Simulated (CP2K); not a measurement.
# AM1 run of C2H4AlN (SMILES [H]/N=[C]1\[CH2][AlH]1)

What is the vertical ionisation energy of C2H4AlN at AM1? 

The calculation is run with CP2K 2026.2.

1 further run of the same task is left out (set aside as unsound or not needed).

## Step 1: The molecule

C2H4AlN has 8 atoms, charge 0, and is taken as a singlet. SMILES: `[H]/N=[C]1\[CH2][AlH]1`. The shape comes from GFN2-xTB, which is rough for such elements, and wasn't checked as a minimum.

Bond lengths: N1–C2 1.244 Å, C2–C3 1.583 Å, C2–Al4 1.954 Å, C3–Al4 1.986 Å, N1–H5 1.020 Å, C3–H6 1.094 Å, C3–H7 1.101 Å, Al4–H8 1.567 Å. Some angles: N1–C2–C3 127.8°, N1–C2–Al4 149.5°, C3–C2–Al4 67.4°, C2–C3–Al4 65.2°, C2–Al4–C3 47.4°, C2–N1–H5 118.8°, C2–C3–H6 117.7°, C2–C3–H7 107.4°, Al4–C3–H6 146.8°, Al4–C3–H7 102.0°.

## Step 2: Energy and forces at AM1

gas.inp

```
&GLOBAL
  PROJECT_NAME gas
  RUN_TYPE ENERGY_FORCE
  PRINT_LEVEL MEDIUM
&END GLOBAL

&FORCE_EVAL
  METHOD QUICKSTEP
  &DFT
    # Quickstep
    &QS
      METHOD AM1
      EPS_DEFAULT 1.0E-10
      &SE
        &COULOMB
          CUTOFF [angstrom] 50
          RC_RANGE [angstrom] 0
        &END COULOMB
        &EXCHANGE
          CUTOFF [angstrom] 50
          RC_RANGE [angstrom] 0
        &END EXCHANGE
      &END SE
    &END QS
    # isolated system
    &POISSON
      PERIODIC NONE
      POISSON_SOLVER ANALYTIC
    &END POISSON
    &SCF
      SCF_GUESS ATOMIC
      EPS_SCF 1.0E-06
      MAX_SCF 40
      &OT
        MINIMIZER DIIS
        PRECONDITIONER FULL_ALL
      &END OT
      &OUTER_SCF
        EPS_SCF 1.0E-06
        MAX_SCF 10
      &END OUTER_SCF
    &END SCF
    # extra output
    &PRINT
      &MOMENTS
        PERIODIC F
        REFERENCE COM
        MAX_MOMENT 1
      &END MOMENTS
      &MO_CUBES
        NLUMO 1
        NHOMO -1
        WRITE_CUBE F
      &END MO_CUBES
      &HIRSHFELD OFF
      &END HIRSHFELD
    &END PRINT
  &END DFT
  &SUBSYS
    # vacuum box
    &CELL
      ABC 10.9 13 9.9
      PERIODIC NONE
    &END CELL
    &COORD
      N     -1.234150     1.032440    -0.971690
      C     -0.453730     0.127850    -0.625570
      C      0.750290     0.223560     0.398300
      Al    -0.137720    -1.551620     0.322040
      H     -1.041440     1.989230    -0.674470
      H      0.875980     1.160970     0.948150
      H      1.677940     0.040860    -0.166270
      H     -0.437170    -3.023300     0.769520
    &END COORD
    &TOPOLOGY
      &CENTER_COORDINATES
      &END CENTER_COORDINATES
    &END TOPOLOGY
  &END SUBSYS
  &PRINT
    &FORCES ON
    &END FORCES
  &END PRINT
&END FORCE_EVAL
```

Command:

```bash
$ OMP_NUM_THREADS=1 cp2k.psmp gas.inp > gas.out
```

Output, shortened:

```text
CP2K| version string:                                       CP2K version 2026.2
[...]
 GLOBAL| Method name                                                        CP2K
[...]
 GLOBAL| Run type                                                   ENERGY_FORCE
[...]
                             - Atoms:                                          8
[...]
                             - Spherical basis functions:                     20
[...]
 Number of electrons:                                                         20
[...]
     1 OT DIIS     0.15E+00    0.0     0.36742467       -17.1147080950 -1.71E+01
[...]
     9 OT DIIS     0.15E+00    0.0     0.00000074       -20.7403380694 -6.26E-10
  *** SCF run converged in     9 steps ***
  Core-core repulsion energy [eV]:                           1020.56197283248673
  Core Hamiltonian energy [eV]:                              -880.94538116808462
  Two-electron integral energy [eV]:                        -1407.97978437120355
  Electronic energy [eV]:                                   -1584.93527335368640
  Total energy [eV]:                                         -564.37330052119978
  Atomic reference energy [eV]:                               568.25141765666376
  Heat of formation [kcal/mol]:                                89.43151278571825
[...]
 SE_DIPOLE| Moment [Debye]         -1.57827291       1.89038697      -1.62281761
 SE_DIPOLE| Derivative [a.u.]       0.00000000       0.00000000       0.00000000
 *** WARNING in qs_scf_post_se.F:140 :: Printing of MO cube files not ***
 *** implemented for Semi-Empirical method.                           ***
 ENERGY| Total FORCE_EVAL ( QS ) energy [hartree]            -20.740338069418080
 FORCES| Atomic forces [hartree/bohr]
 FORCES|   Atom     x               y               z               |f|
 FORCES|      1 -2.73693045E-02  2.29007651E-02 -1.72737052E-02   3.96472541E-02
 FORCES|      2  5.64781739E-02 -4.89196986E-02  8.30518265E-02   1.11716279E-01
 FORCES|      3 -4.39059535E-02 -4.70583867E-02 -4.52822790E-02   7.86937692E-02
 FORCES|      4  8.55815608E-04  5.78885141E-02 -1.08154055E-02   5.88963961E-02
 FORCES|      5  2.23657811E-03 -1.28739276E-02 -6.15152942E-03   1.44423546E-02
 FORCES|      6 -7.30560484E-03 -5.18510423E-03  1.14822561E-02   1.45636318E-02
 FORCES|      7  1.17650639E-02 -1.23877245E-03 -2.33631700E-03   1.20585929E-02
 FORCES|      8  7.24523133E-03  3.44866105E-02 -1.26748464E-02   3.74495849E-02
 FORCES| Sum     3.74700271E-16  1.66533454E-16  1.17961196E-16
 FORCES| Total atomic force                                       4.26671452E-16
[...]
```

It took 1.1 s on 1 thread of Arm Neoverse N1, shared host; peak memory 0.14 GiB.

## Step 3: The doublet cation, same level

gas.inp

```
&GLOBAL
    PROJECT gas
    RUN_TYPE ENERGY_FORCE
    PRINT_LEVEL MEDIUM
&END GLOBAL

&FORCE_EVAL
    METHOD QUICKSTEP
    &DFT
        CHARGE 1
        MULTIPLICITY 2
        UKS T
        # Quickstep
        &QS
            METHOD AM1
            EPS_DEFAULT 1.0E-10
            &SE
                &COULOMB
                    CUTOFF [angstrom] 50
                    RC_RANGE [angstrom] 0
                &END COULOMB
                &EXCHANGE
                    CUTOFF [angstrom] 50
                    RC_RANGE [angstrom] 0
                &END EXCHANGE
            &END SE
        &END QS
        # no periodic images
        &POISSON
            PERIODIC NONE
            POISSON_SOLVER ANALYTIC
        &END POISSON
        &SCF
            SCF_GUESS ATOMIC
            EPS_SCF 1.0E-06
            MAX_SCF 80
            ADDED_MOS 4
            &DIAGONALIZATION
                ALGORITHM STANDARD
            &END DIAGONALIZATION
            &MIXING
                METHOD DIRECT_P_MIXING
                ALPHA 0.4
            &END MIXING
        &END SCF
        &PRINT
            &MOMENTS
                PERIODIC F
                REFERENCE COM
                MAX_MOMENT 1
            &END MOMENTS
            &MO ON
                ENERGIES T
                OCCUPATION_NUMBERS T
                NDIGITS 6
                &EACH
                    QS_SCF 0
                &END EACH
                ADD_LAST NUMERIC
            &END MO
            &HIRSHFELD OFF
            &END HIRSHFELD
        &END PRINT
    &END DFT
    &SUBSYS
        &CELL
            ABC [angstrom] 10.9 13 9.9
            PERIODIC NONE
        &END CELL
        &COORD
            N     -1.234150     1.032440    -0.971690
            C     -0.453730     0.127850    -0.625570
            C      0.750290     0.223560     0.398300
            Al    -0.137720    -1.551620     0.322040
            H     -1.041440     1.989230    -0.674470
            H      0.875980     1.160970     0.948150
            H      1.677940     0.040860    -0.166270
            H     -0.437170    -3.023300     0.769520
        &END COORD
        &TOPOLOGY
            &CENTER_COORDINATES
            &END CENTER_COORDINATES
        &END TOPOLOGY
    &END SUBSYS
    # extra output
    &PRINT
        &FORCES ON
        &END FORCES
    &END PRINT
&END FORCE_EVAL
```

Command:

```bash
$ OMP_NUM_THREADS=1 cp2k.psmp -i gas.inp > gas.out 2>&1
```

Output, shortened:

```text
CP2K| version string:                                       CP2K version 2026.2
[...]
 GLOBAL| Method name                                                        CP2K
[...]
 GLOBAL| Run type                                                   ENERGY_FORCE
[...]
                             - Atoms:                                          8
[...]
                             - Spherical basis functions:                     20
[...]
 Number of electrons:                                                         10
[...]
     1 P_Mix/Diag. 0.40E+00    0.0     0.39971069       -14.8163981547 -1.48E+01
[...]
    30 DIIS/Diag.  0.25E-06    0.0     0.00000079       -20.4425886481  1.28E-12
  *** SCF run converged in    30 steps ***
  Core-core repulsion energy [eV]:                           1020.56197283248673
  Core Hamiltonian energy [eV]:                              -855.15035274027582
  Two-electron integral energy [eV]:                        -1443.36549363435529
  Electronic energy [eV]:                                   -1576.83309955745335
  Total energy [eV]:                                         -556.27112672496673
  Atomic reference energy [eV]:                               568.25141765666376
  Heat of formation [kcal/mol]:                               276.27209395945312
[...]
 ENERGY| Total FORCE_EVAL ( QS ) energy [hartree]            -20.442588648094755
 FORCES| Atomic forces [hartree/bohr]
 FORCES|   Atom     x               y               z               |f|
 FORCES|      1  5.51904082E-02 -7.57229901E-03  2.36576003E-02   6.05227471E-02
 FORCES|      2 -1.80444157E-02 -2.31608400E-03  2.55270282E-02   3.13463611E-02
 FORCES|      3 -2.89527761E-02 -6.04844841E-02 -2.59630690E-02   7.19076979E-02
 FORCES|      4  1.15268371E-02  3.67216568E-02  7.74593228E-03   3.92599990E-02
 FORCES|      5 -2.81006330E-02 -5.76280674E-04 -1.86524524E-02   3.37326497E-02
 FORCES|      6 -1.03203148E-02  1.16960629E-03  7.60880663E-03   1.28752016E-02
 FORCES|      7  1.31046902E-02 -5.10032236E-04 -5.83378621E-03   1.43536092E-02
 FORCES|      8  5.59620420E-03  3.35679169E-02 -1.40900598E-02   3.68327617E-02
 FORCES| Sum    -1.42247325E-16  2.91433544E-16 -1.73472348E-16
 FORCES| Total atomic force                                       3.67777742E-16
[...]
```

It took 0.51 s on 1 thread of Arm Neoverse N1, shared host; peak memory 0.13 GiB.

## Step 4: What came out

At AM1:

| quantity | value |
| --- | --- |
| singlet C2H4AlN: total energy | -20.74034 Eh |
| singlet C2H4AlN: dipole moment | 2.95 D |
| singlet C2H4AlN: heat of formation at this unrelaxed shape | 89.4 kcal/mol |
| singlet C2H4AlN: largest force on an atom | 5.745 eV/Å |
| doublet cation: total energy | -20.44259 Eh |
| doublet cation: HOMO energy (highest over α and β) | -15.33 eV |
| doublet cation: LUMO energy (lowest over α and β) | -7.40 eV |
| doublet cation: heat of formation at this unrelaxed shape | 276.3 kcal/mol |
| doublet cation: largest force on an atom | 3.698 eV/Å |
| vertical ionisation energy (to the doublet cation) | 8.102 eV |

**Reading.** Removing an electron at fixed nuclei costs 8.10 eV (187 kcal/mol). The largest force (singlet C2H4AlN) is 5.74 eV/Å: the shape isn't a stationary point for this species at this level.
